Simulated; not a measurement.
# SrB3: one candidate of a structure search

Program: an electronic-structure code. Level of theory: DFT PBE, scalar-relativistic, plane waves, PAW. These are calculated values, not measurements.

### Step 1. Starting point

Symmetry: Pmmm, No. 47, orthorhombic system. The conventional cell has a = 4.306 Å, b = 5.922 Å, c = 14.000 Å, α = 90.00°, β = 90.00°, γ = 90.00°. Sr (site symmetry mmm) is surrounded by 2 B at 2.15 Å. B (site symmetry m2m) has 1 B at 1.61 Å as nearest neighbours. Around B (site symmetry mmm) lie 2 B at 1.61 Å and 2 Sr at 2.15 Å.

As a file:

```cif
data_structure
_symmetry_space_group_name_H-M 'Pmmm'
_symmetry_Int_Tables_number 47
_cell_length_a 4.3062
_cell_length_b 5.9224
_cell_length_c 14.0000
_cell_angle_alpha 90.000
_cell_angle_beta 90.000
_cell_angle_gamma 90.000
_cell_volume 357.04
loop_
_atom_site_label
_atom_site_type_symbol
_atom_site_symmetry_multiplicity
_atom_site_Wyckoff_symbol
_atom_site_fract_x
_atom_site_fract_y
_atom_site_fract_z
_atom_site_occupancy
Sr1 Sr 1 c 0.00000 0.00000 0.50000 1
B1 B 2 p 0.50000 0.72735 0.50000 1
B2 B 1 d 0.50000 0.00000 0.50000 1
```

Recipe of the guess: random sheet by layer group and Wyckoff sites. The dimensions are guesses.

Only a and b are periodic; c spans vacuum, so the box's volume, pressure and space group aren't properties of the sheet.

### Step 2. A first look at the guess

Contents of input.yaml:

```yaml
crystal:
  lattice:
    - [4.306186, 0.0, 0.0]
    - [0.0, 5.922404, 0.0]
    - [0.0, 0.0, 14.0]
  atoms:
    - { symbol: Sr, position: [0.0, 0.0, 0.5] }
    - { symbol: B, position: [0.5, 0.72734669, 0.5] }
    - { symbol: B, position: [0.5, 0.27265331, 0.5] }
    - { symbol: B, position: [0.5, 0.0, 0.5] }
  periodic: [true, true, false]
basis:
  ecutwfc: 420
kpoints:
  mp_grid: { grid: [4, 4, 1] }
hamiltonian:
  xc: pbe
scf:
  occupations: { method: gaussian, width: 0.1 }
  lower_state_search: "off"
output:
  forces: true
  stress: true
  eigenvalues: true
```

Run with:

```console
$ dft run input.yaml --threads 1 --pin off --max-ram 2048MiB --backend cpu --events-out ev --progress --plain --runs-dir out
```

What time and memory should one allow on 1 thread of Arm Neoverse V1, shared host?

About 8.4 s, with a peak of 0.55 GiB.
